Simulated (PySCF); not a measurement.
# C3F6O3P2Re radical: open-shell or spin-flip excitations

Aim: compute the open-shell or spin-flip excitations of C3F6O3P2Re radical (`[O+]#[C-]->[Re](<-[C-]#[O+])(<-[C-]#[O+])(<-[P](F)(F)F)<-[P](F)(F)F`).

Programs: PySCF 2.14.0, with routines of our own; each step states its level. All values are computed. Atoms count from 0.

### Step 1. The starting structure

15 atoms, charge 0, multiplicity 2; geometry from: GFN2-xTB.

### Step 2. Open-shell or spin-flip excitations: unrestricted TDDFT wB97X-D/def2-SVP Re:def2-TZVP

The job: settings as JSON, then the geometry in Å.

```
{"job": {"kind": "uabs", "xc": "wB97X-D", "basis": {"default": "def2-SVP", "Re": "def2-TZVP"}, "nstates": 15, "tda": false, "pol": false}, "charge": 0, "multiplicity": 2}
Re    -0.097540     0.009210     0.718660
C      0.819280     0.022910     2.433640
O      1.309250     0.031090     3.465410
P      1.669840    -0.024580    -0.931540
F      2.792800     1.092180    -0.966060
F      1.419050     0.024920    -2.503760
F      2.702290    -1.223380    -1.024760
C     -0.272840     1.961380     0.881070
O     -0.459470     3.069930     1.064250
P     -1.794490     0.003130    -0.886270
F     -2.870700    -1.152510    -0.918910
F     -1.541990    -0.021950    -2.452420
F     -2.849920     1.176530    -0.952270
C     -0.309310    -1.934440     0.931130
O     -0.516260    -3.034420     1.141840
```

Method: unrestricted TDDFT wB97X-D/def2-SVP Re:def2-TZVP, vertical, gas phase, core orbitals frozen in the response.

Command:

```
$ OMP_NUM_THREADS=2 python excited_run.py task.json out
```

One launch serves the whole session: the jobs run in the order shown.

The log of the run:

```text
starts in def2-SVP, energy above the lowest (Eh): 0.00000 0.00000 0.00000 0.00000 0.00000
final grid: 176320 points
cycle   1  E = -1699.1349117721  dE = -2.074e-02  |g| = 2.017e-02  |ddm| = 1.041e+00
cycle   2  E = -1699.1347216967  dE =  1.901e-04  |g| = 3.532e-02  |ddm| = 1.329e-01
cycle   3  E = -1699.1352396071  dE = -5.179e-04  |g| = 4.102e-03  |ddm| = 2.920e-02
cycle   4  E = -1699.1352430012  dE = -3.394e-06  |g| = 5.040e-03  |ddm| = 1.771e-02
cycle   5  E = -1699.1352527173  dE = -9.716e-06  |g| = 5.778e-04  |ddm| = 4.644e-03
cycle   6  E = -1699.1352532980  dE = -5.808e-07  |g| = 3.578e-04  |ddm| = 2.320e-03
cycle   7  E = -1699.1352534613  dE = -1.633e-07  |g| = 1.640e-04  |ddm| = 9.933e-04
cycle   8  E = -1699.1352535198  dE = -5.857e-08  |g| = 6.329e-05  |ddm| = 6.845e-04
cycle   9  E = -1699.1352535298  dE = -9.911e-09  |g| = 4.105e-05  |ddm| = 2.650e-04
cycle  10  E = -1699.1352535319  dE = -2.189e-09  |g| = 1.892e-05  |ddm| = 1.078e-04
cycle  11  E = -1699.1352535326  dE = -6.762e-10  |g| = 8.226e-06  |ddm| = 6.715e-05
converged SCF energy = -1699.1352535326

<S^2> of the reference = 0.7546 (exact 0.7500)

Excitations
state   eV       nm        f      <S^2>   main configurations
  1   1.7823    695.6   0.00922   0.760   H-1b->Lb 0.65, Hb->Lb 0.31  MC
  2   1.7847    694.7   0.00896   0.761   Hb->Lb 0.65, H-1b->Lb 0.31  MC
  3   2.3529    526.9   0.00061   0.760   H-2b->Lb 0.98  MC
  4   3.2132    385.9   0.00029   0.779   Ha->La 0.97  MLCT
  5   3.4761    356.7   0.00083   0.799   Ha->L+1a 0.95  MLCT
  6   3.6913    335.9   0.00478   0.805   Ha->L+2a 0.93  MLCT
  7   4.1359    299.8   0.00860   0.851   Ha->L+3a 0.89  MLCT
  8   4.2641    290.8   0.00018   2.580   Hb->L+1b 0.57, H-1a->La 0.26  MLCT
  9   4.4646    277.7   0.00208   2.379   H-1a->L+2a 0.39, Hb->L+3b 0.23, Ha->L+5a 0.09, H-1a->La 0.09  MLCT
 10   4.5388    273.2   0.00198   0.873   H-1a->La 0.48, Hb->L+1b 0.36  MLCT
 11   4.6354    267.5   0.00088   2.376   H-1b->L+1b 0.82, H-2a->La 0.10  MLCT
 12   4.6734    265.3   0.00000   2.538   H-1b->L+2b 0.71, H-2a->L+1a 0.23  MLCT
 13   4.7955    258.5   0.00726   2.058   H-2a->L+3a 0.27, H-2a->L+2a 0.19, Ha->L+4a 0.15, H-1b->L+4b 0.14  MLCT
 14   4.8535    255.5   0.00019   2.715   H-2b->L+1b 0.51, H-3a->La 0.42  MLCT
 15   4.8712    254.5   0.00023   1.761   H-2a->La 0.42, Hb->L+2b 0.34  MLCT
```

Run time: 17 min. Hardware: 2 threads of Arm Neoverse N1, shared host; peak memory 1.8 GiB.

Key values:

| quantity | value |
| --- | --- |
| ⟨S²⟩ | 0.755 |

Löwdin spin populations:

Re0 0.59; C1 0.06; O2 0.08; P3 0.01; F4 0.00; F5 0.01; F6 0.00; C7 0.04; O8 0.05; P9 0.05; F10 0.01; F11 0.00; F12 0.01; C13 0.04; O14 0.05

Orbitals, density, ELF and potential are computed afterwards from the orbital file.

ELF in a plane through or near 7 of the atoms.

Ten even steps from ' ' (0.00) to '@' (0.91):
```
                                                        
                                                        
                                                        
          ..--::..                                      
        --##%%##--..  ..::--::::..                      
      ::##@@**%%##++++======--====::                    
      --%%@@--%%++..%%##--::::==++==..                  
      ..++**####..==@@--**++==--++##--::..              
          ..::++%%@@++====..%%--##%%..  --..            
              ..--==--++%%%%%%..%%::**##....            
              ..::--==--::------@@==--::--..            
                ::++@@@@@@##++------++%%%%%%**::        
                ..::..**==**++..  ..%%@@##@@##--        
                ..::..%%====++--..  ++%%%%##--..        
                  ..::::**%%**@@##    ..::..            
                        ##%%==@@**::                    
                        ++####++::                      
                          ....                          
                                                        
                                                        
```
The map spans 11.1 Å across and 10.9 Å up, centred on the molecule. Atoms in the plane (x, y in Å): Re0 (-0.3, 0.7), C1 (-2.0, 1.6), O2 (-3.0, 2.2), P3 (-0.9, -1.7), F5 (0.1, -2.9), P9 (2.0, 0.2), F11 (2.6, -1.2).

On the surface of density 0.002 e/bohr³ the electrostatic potential runs from -0.42 V near F5 to 1.72 V near P9.

The spin density lies nearest to Re0 45 %; C1 11 %; C7, C13 about 8 % each; O2 7 %.

### Step 3. Open-shell or spin-flip excitations: unrestricted TDA PBE/def2-SVP Re:def2-TZVP

Settings changed since step 2:

```diff
@@ -1,2 +1,2 @@
-{"job": {"kind": "uabs", "xc": "wB97X-D", "basis": {"default": "def2-SVP", "Re": "def2-TZVP"}, "nstates": 15, "tda": false, "pol": false}, "charge": 0, "multiplicity": 2}
+{"job": {"kind": "uabs", "xc": "PBE", "basis": {"default": "def2-SVP", "Re": "def2-TZVP"}, "nstates": 4, "tda": true, "scf": {"level_shift": 0.1, "aux": "def2-universal-jkfit", "fallback": true}}, "charge": 0, "multiplicity": 2}
 Re    -0.097540     0.009210     0.718660
```

Method: unrestricted TDA PBE/def2-SVP Re:def2-TZVP, vertical, gas phase, core orbitals frozen in the response.

The log of the run:

```text
final grid: 176320 points
cycle   1  E = -1697.9063856817  dE = -1.748e+01  |g| = 9.903e-01  |ddm| = 7.171e+00
cycle   2  E = -1697.0070769080  dE =  8.993e-01  |g| = 1.906e+00  |ddm| = 2.156e+00
cycle   3  E = -1698.1827087599  dE = -1.176e+00  |g| = 4.116e-01  |ddm| = 1.285e+00
cycle   4  E = -1698.2546944336  dE = -7.199e-02  |g| = 1.180e-01  |ddm| = 3.975e-01
cycle   5  E = -1698.2594984405  dE = -4.804e-03  |g| = 4.095e-02  |ddm| = 1.195e-01
cycle   6  E = -1698.2599991178  dE = -5.007e-04  |g| = 1.708e-02  |ddm| = 4.414e-02
cycle   7  E = -1698.2601094427  dE = -1.103e-04  |g| = 6.332e-03  |ddm| = 1.609e-02
cycle   8  E = -1698.2601286647  dE = -1.922e-05  |g| = 1.544e-03  |ddm| = 6.332e-03
cycle   9  E = -1698.2601299860  dE = -1.321e-06  |g| = 5.717e-04  |ddm| = 1.943e-03
cycle  10  E = -1698.2601301578  dE = -1.718e-07  |g| = 4.152e-04  |ddm| = 9.383e-04
cycle  11  E = -1698.2601302515  dE = -9.369e-08  |g| = 1.714e-04  |ddm| = 4.774e-04
cycle  12  E = -1698.2601302764  dE = -2.489e-08  |g| = 8.631e-05  |ddm| = 3.146e-04
cycle  13  E = -1698.2601302842  dE = -7.749e-09  |g| = 7.210e-05  |ddm| = 2.138e-04
cycle  14  E = -1698.2601302872  dE = -2.993e-09  |g| = 4.844e-05  |ddm| = 1.162e-04
cycle  15  E = -1698.2601302885  dE = -1.347e-09  |g| = 1.541e-05  |ddm| = 5.684e-05
cycle  16  E = -1698.2601302887  dE = -2.365e-10  |g| = 1.241e-05  |ddm| = 4.340e-05
level shift removed, Fock matrix diagonalised once more
converged SCF energy = -1698.2601302887

Static polarisability (au): isotropic 126.680, principal 110.620 133.741 135.679

<S^2> of the reference = 0.7517 (exact 0.7500)

Excitations
state   eV       nm        f      <S^2>   main configurations
  1   1.9705    629.2   0.01422   0.760   Hb->Lb 0.97  MLCT
  2   2.0172    614.6   0.01328   0.764   H-1b->Lb 0.97  MC
  3   2.6103    475.0   0.00054   0.766   H-2b->Lb 0.99  MLCT
  4   2.7545    450.1   0.00018   0.756   Ha->La 0.99  MLCT
```

Wall time 3.4 min (2 threads of Arm Neoverse N1, shared host); peak memory 1.3 GiB.

Key values:

| quantity | value |
| --- | --- |
| ⟨S²⟩ | 0.752 |

### Step 4. Summary of results

| quantity | value |
| --- | --- |
| lowest and brightest state of nearly pure spin, of 15 (step 2, unrestricted TDDFT wB97X-D/def2-SVP Re:def2-TZVP) | 1.78 eV; 1.78 eV, f = 0.009 |
| surface potential, least and greatest | -0.42 V and 1.72 V |
| lowest and brightest state of nearly pure spin, of 4 (step 3, unrestricted TDA PBE/def2-SVP Re:def2-TZVP) | 1.97 eV; 1.97 eV, f = 0.014 |

Steps that list no spin-orbit terms leave them out, which matters at and beside the heavy atoms. States whose ⟨S²⟩ lies well above the reference's are mixtures of spin states, an artefact of the unrestricted response, and are left out of the summary. The lowest state of nearly pure spin runs from 1.78 to 1.97 eV over the runs. The geometry comes from tight binding, which is rough for metal atoms, and these values hang on it.
